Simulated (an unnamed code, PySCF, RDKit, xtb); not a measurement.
# Solving LiAlClO, step by step, part 2 of 2

Task: start from the formula LiAlClO (odd number of electrons), draw up candidate structures, narrow them down in stages, and characterise the one that lies lowest at 298.15 K.

xtb, the unnamed code and PySCF; isolated molecules.

### Step 13. Frequencies after a tight-binding relaxation (GFN2-xTB)

start.xyz reads:

```xyz
4
c646a
Al     0.746119    -0.994143    -0.645984
Cl     2.719302    -0.082197    -0.695653
Li    -1.874411     0.298232     0.936934
O     -0.567265    -0.305027     0.171820
```

Started as:

```sh
$ xtb start.xyz --gfn 2 --ohess tight --uhf 1
```

Log (excerpt; [...] marks lines left out):

```text
* xtb version 6.7.1
[...]
          :  # basis functions                  28          :
[...]
          :  # electrons                        17          :
[...]
          :  Hamiltonian                  GFN2-xTB          :
[...]
          :  net charge                          0          :
          :  unpaired electrons                  1          :
[...]
   *** convergence criteria satisfied after 15 iterations ***
[...]
   *** GEOMETRY OPTIMIZATION CONVERGED AFTER 14 ITERATIONS ***
[...]
   *** convergence criteria satisfied after 3 iterations ***
[...]
         ::                     SUMMARY                     ::
         :::::::::::::::::::::::::::::::::::::::::::::::::::::
         :: total energy             -10.089163233264 Eh    ::
         :: gradient norm              0.000116120871 Eh/a0 ::
         :: HOMO-LUMO gap              2.061598672491 eV    ::
         ::.................................................::
         :: SCC energy               -10.127497036529 Eh    ::
         :: -> isotropic ES            0.082639764547 Eh    ::
         :: -> anisotropic ES          0.010570682523 Eh    ::
         :: -> anisotropic XC         -0.003328284381 Eh    ::
         :: -> dispersion             -0.001995617681 Eh    ::
         :: repulsion energy           0.038333803265 Eh    ::
         :: add. restraining           0.000000000000 Eh    ::
         :: total charge               0.000000000000 e     ::
         :::::::::::::::::::::::::::::::::::::::::::::::::::::
[...]
         9        1.0000           -0.2754225              -7.4946 (HOMO)
        10                         -0.1996606              -5.4330 (LUMO)
[...]
     #   Z          covCN         q      C6AA      α(0)
     1  13 Al       1.791     0.338   187.104    33.397
     2  17 Cl       0.768    -0.236   106.451    15.783
     3   3 Li       0.950     0.536    34.839    18.054
     4   8 O        1.397    -0.638    26.425     6.922
[...]
molecular dipole:
                 x           y           z       tot (Debye)
 q only:       -2.096       0.147       0.727
   full:       -2.529       0.284       0.941       6.896
molecular quadrupole (traceless):
[...]
          | TOTAL ENERGY              -10.089163233289 Eh   |
          | TOTAL ENTHALPY            -10.077368075385 Eh   |
          | TOTAL FREE ENERGY         -10.112885122647 Eh   |
          | GRADIENT NORM               0.000116069679 Eh/α |
[...]
```

### Step 14. Electronic excitations (TD-CAM-B3LYP/def2-SVPD)

run.py reads:

```python
# [Li][O][Al][Cl]
from pyscf import gto, dft, tdscf

mol = gto.Mole()
mol.atom = 'Al 0.746119 -0.994143 -0.645984; Cl 2.719302 -0.082197 -0.695653; Li -1.874411 0.298232 0.936934; O -0.567265 -0.305027 0.171820'
mol.basis = 'def2-svpd'
mol.charge = 0
mol.max_memory = 1860
mol.spin = 1
mol.verbose = 3
mol.build()

calc0 = dft.UKS(mol)
calc0.xc = 'cam-b3lyp'
calc0 = calc0.density_fit(auxbasis='def2-universal-jkfit')
calc0.max_cycle = 100
calc0.grids.level = 2
calc0.kernel()
if not calc0.converged:
    calc0 = calc0.newton().run(calc0.mo_coeff, calc0.mo_occ)

e_tot = calc0.e_tot
print(f'total energy: {e_tot:.8f} hartree')

td = tdscf.TDA(calc0)
td.nstates = 5
td.kernel()
td.analyze()
roots = td.e * 27.211386
osc = td.oscillator_strength()
print('state   eV      nm      f')
for i, (w, f) in enumerate(zip(roots, osc), 1):
    print('%3d %9.4f %8.1f %9.5f' % (i, w, 1239.842 / w, f))
```

Started as:

```sh
$ OMP_NUM_THREADS=1 python run.py
```

Log:

```text
WARN: HOMO -0.193073458429705 >= LUMO -0.193073458429705

converged SCF energy = -785.220520132692  <S^2> = 0.75216043  2S+1 = 2.0021593
total energy: -785.22052013 hartree
Excitation energies (eV)
[3.40413213 3.45488926 3.95239601 4.09945428 4.91008546]

** Excitation energies and oscillator strengths **
state   eV      nm      f
  1    3.4041    364.2   0.07005
  2    3.4549    358.9   0.01390
  3    3.9524    313.7   0.01119
  4    4.0995    302.4   0.02333
  5    4.9101    252.5   0.05690
```

The roots found:

```
excited state  energy (eV)  strength
            1        3.404    0.0701
            2        3.455    0.0139
            3        3.952    0.0112
            4        4.099    0.0233
            5        4.910    0.0569
```

### Step 15. The cation at the same geometry (PBE0/def2-TZVPD)

input.yaml reads:

```yaml
crystal:
  periodic: [false, false, false]
  atoms:
    - symbol: Al
      position_ang: [0.746119, -0.994143, -0.645984]
    - symbol: Cl
      position_ang: [2.719302, -0.082197, -0.695653]
    - symbol: Li
      position_ang: [-1.874411, 0.298232, 0.936934]
    - symbol: O
      position_ang: [-0.567265, -0.305027, 0.171820]
basis:
  gaussian: {orbitals: def2-TZVPD}
total_charge: 1
magnetization: {spin_polarized: false, initial_magnetization: 0}
hamiltonian: {xc: {name: PBE0}}
```

Started as:

```sh
$ dft run input.yaml --threads 1 --pin off --max-ram 2610MiB --events-out events.jsonl --progress --plain --runs-dir runs
```

Log:

```text
Warning: RAYON_NUM_THREADS=1 ignored (pool sized by the plan → 1); use --threads N
Functional definition: PBE0
  name "PBE0"
  parameter a = 0.25
  parameter kappa = 0.804
  parameter beta = 0.06672455060314922
  exchange = (1 - a)*pbe_x(kappa = kappa, mu = beta*pi^2/3) + a*exact_x
  correlation = pbe_c(beta = beta)
951 factors; their error is unknown
mean field evaluation 1: about -21337.7909 eV, gradient 1.1e2 eV
mean field evaluation 2: about -21171.8395 eV, gradient 2.0e2 eV
mean field evaluation 4: about -21357.4223 eV, gradient 2.8e1 eV
mean field evaluation 8: about -21359.1063 eV, gradient 2.8e-1 eV
mean field evaluation 16: about -21359.1542 eV, gradient 4.3e-5 eV
mean field -21359.15424996 eV, -784.9344409313 hartree, gradient 4.3e-5 eV, S^2 0.000000; 0 other end points of the search recorded, 0 dependent functions left out
reference -21359.15429116 eV, -784.9344424454 hartree; 20, 20 occupied and 126, 126 virtual orbitals, 951 factors
Total energy: -21359.15429116 eV, -784.9344424454 hartree
```

Wall time 6.6 s (1 thread of Intel Xeon at 2.50GHz (Skylake/Cascade Lake), shared host).

Difference from the parent: 7.18 eV. Only this spin of the product was run; a higher spin can lie lower.

### Step 16. The anion at the same geometry (PBE0/def2-TZVPD)

input.yaml: that of step 15 with these lines changed.

```diff
@@ -13,4 +13,4 @@
   gaussian: {orbitals: def2-TZVPD}
-total_charge: 1
-magnetization: {spin_polarized: false, initial_magnetization: 0}
+total_charge: -1
 hamiltonian: {xc: {name: PBE0}}
+scf: {lower_state_search: off}
```

Started as:

```sh
$ dft run input.yaml --threads 1 --pin off --max-ram 2610MiB --events-out events.jsonl --progress --plain --runs-dir runs
```

Log (excerpt; [...] marks lines left out):

```text
Warning: RAYON_NUM_THREADS=1 ignored (pool sized by the plan → 1); use --threads N
Functional definition: PBE0
  name "PBE0"
[...]
951 factors; their error is unknown
[...]
mean field -21366.93674124 eV, -785.2204422106 hartree, gradient 4.7e-6 eV, S^2 0.000000; 0 other end points of the search recorded, 0 dependent functions left out
reference -21366.93676739 eV, -785.2204431716 hartree; 21, 21 occupied and 125, 125 virtual orbitals, 951 factors
Total energy: -21366.93676739 eV, -785.2204431716 hartree
Checks for a lower state left out: stability, starts, cluster_reference, orbital_swaps, neighbouring_geometries, increment
```

It took 5.4 s on 1 thread of Intel Xeon at 2.50GHz (Skylake/Cascade Lake), shared host.

Parent less the species with the added electron: 0.61 eV.

### Step 17. The quartet at the same geometry (PBE0/def2-TZVPD)

input.yaml reads:

```yaml
basis:
  gaussian:
    orbitals: def2-TZVPD
crystal:
  periodic: [false, false, false]
  atoms:
    - {symbol: Al, position_ang: [0.746119, -0.994143, -0.645984]}
    - {symbol: Cl, position_ang: [2.719302, -0.082197, -0.695653]}
    - {symbol: Li, position_ang: [-1.874411, 0.298232, 0.936934]}
    - {symbol: O, position_ang: [-0.567265, -0.305027, 0.171820]}
magnetization:
  spin_polarized: true
  initial_magnetization: 3
hamiltonian:
  xc: pbe0
```

Started as:

```sh
$ dft run input.yaml --threads 1 --pin off --max-ram 2610MiB --events-out events.jsonl --progress --plain --runs-dir runs
```

Log:

```text
Warning: RAYON_NUM_THREADS=1 ignored (pool sized by the plan → 1); use --threads N
Functional definition: PBE0
  name "PBE0"
  parameter a = 0.25
  parameter kappa = 0.804
  parameter beta = 0.06672455060314922
  exchange = (1 - a)*pbe_x(kappa = kappa, mu = beta*pi^2/3) + a*exact_x
  correlation = pbe_c(beta = beta)
951 factors; their error is unknown
mean field evaluation 1: about -21345.8051 eV, gradient 5.6e1 eV
mean field evaluation 2: about -21103.1825 eV, gradient 1.4e2 eV
mean field evaluation 4: about -21353.9488 eV, gradient 3.2e1 eV
mean field evaluation 8: about -21360.7929 eV, gradient 7.5e0 eV
mean field evaluation 16: about -21361.4419 eV, gradient 8.4e-2 eV
mean field evaluation 32: about -21361.4420 eV, gradient 9.4e-5 eV
mean field -21361.44203170 eV, -785.0185153597 hartree, gradient 8.6e-6 eV, S^2 3.754452; 5 other end points of the search recorded, 0 dependent functions left out
reference -21361.44207088 eV, -785.0185167994 hartree; 22, 19 occupied and 124, 127 virtual orbitals, 951 factors
Total energy: -21361.44207088 eV, -785.0185167994 hartree
```

Run time: 63 s. Hardware: 1 thread of Intel Xeon at 2.50GHz (Skylake/Cascade Lake), shared host; peak memory 0.49 GiB.

It lies 4.89 eV above the doublet.

### Step 18. Stability of the SCF solution (PBE0/def2-SVP)

input.py reads:

```python
# [Li][O][Al][Cl]
from pyscf import gto, dft

mol = gto.Mole()
mol.atom = 'Al 0.746119 -0.994143 -0.645984; Cl 2.719302 -0.082197 -0.695653; Li -1.874411 0.298232 0.936934; O -0.567265 -0.305027 0.171820'
mol.max_memory = 1860
mol.charge = 0
mol.verbose = 3
mol.basis = 'def2-svp'
mol.spin = 1
mol.build()

myscf = dft.UKS(mol)
myscf.xc = 'pbe0'
myscf = myscf.density_fit(auxbasis='def2-universal-jkfit')
myscf.max_cycle = 100
myscf.grids.level = 3
myscf.kernel()
if not myscf.converged:
    myscf = myscf.newton().run(myscf.mo_coeff, myscf.mo_occ)

energy = myscf.e_tot
print('E(%s) = %.9f' % ('PBE0', energy))
mo_i, mo_e, stable_i, stable_e = myscf.stability(internal=True, external=True, return_status=True)
print('stable: internal', stable_i, 'external', stable_e)
```

Started as:

```sh
$ OMP_NUM_THREADS=1 python input.py
```

Log:

```text
WARN: HOMO -0.185824034022512 >= LUMO -0.185824034022512

converged SCF energy = -784.852483836239  <S^2> = 0.75239159  2S+1 = 2.0023902
E(PBE0) = -784.852483836
<class 'pyscf.df.df_jk.DFUKS'> wavefunction is stable in the internal stability analysis
<class 'pyscf.df.df_jk.DFUKS'> wavefunction is stable in the real -> complex stability analysis
<class 'pyscf.df.df_jk.DFUKS'> wavefunction has an UHF/UKS -> GHF/GKS instability
stable: internal True external False
```

The stability test raises a flag; for an open shell a flag towards a general spinor solution can be the free rotation of the spin.

### Step 19. Summary of results

This closing draws on all 2 parts.

```
                                                       quantity                                                                   value
                                         lowest structure found                                            [Li][O][Al][Cl], doublet, Cs
                                                  next finalist                   [Li][Cl][Al][O] ‡, doublet, 46.8 kcal/mol higher in G
                      share at equilibrium, among the finalists                                                                 100.0 %
                                                         funnel  14 starts, 4 minima at GFN2-xTB, 4 screening runs, 3 relaxed, 2 ranked
harmonic wavenumbers, lowest and highest (BLYP-D3(BJ)/def2-SVP)                                                        79 and 1039 cm⁻¹
                            rotational constants, same geometry                                            0.7645, 0.07694, 0.0699 cm⁻¹
                                dipole moment (PBE0/def2-TZVPD)                                                                  7.92 D
           HOMO energy (highest over α and β) (PBE0/def2-TZVPD)                                                                -5.07 eV
            LUMO energy (lowest over α and β) (PBE0/def2-TZVPD)                                                                -1.86 eV
                     lowest excitation (TD-CAM-B3LYP/def2-SVPD)                                                     3.40 eV (f = 0.070)
             vertical ionisation energy (to the singlet cation)                                                                 7.18 eV
                                     vertical electron affinity                                                                 0.61 eV
                                  vertical quartet less doublet                                                                +4.89 eV
```

The lowest structure found is `[Li][O][Al][Cl]`. Among the finalists first place is clear (46.8 kcal/mol); structures outside the list aren't covered. GFN2-xTB, r2SCAN-D4/def2-SVP, BLYP-D3(BJ)/def2-SVP, HF/def2-TZVP and MP2/def2-TZVP already put its bonding pattern lowest among the structures in one piece; HF/STO-3G favours the doublet [O][Al][Li][Cl] ‡ (c638a, not a finalist). A large T1 diagnostic among the finalists warns that one reference determinant may not suffice. It concerns: the finalist [Li][Cl][Al][O] ‡ (doublet). The stability test raises a flag; for an open shell a flag towards a general spinor solution can be the free rotation of the spin. The search is not exhaustive (a finite list of starts, one conformer a finalist), so a lower isomer can't be ruled out.

‡ marks the bonded skeleton alone, with all bonds drawn single: no Lewis structure was assigned that passes a check against the bond lengths.
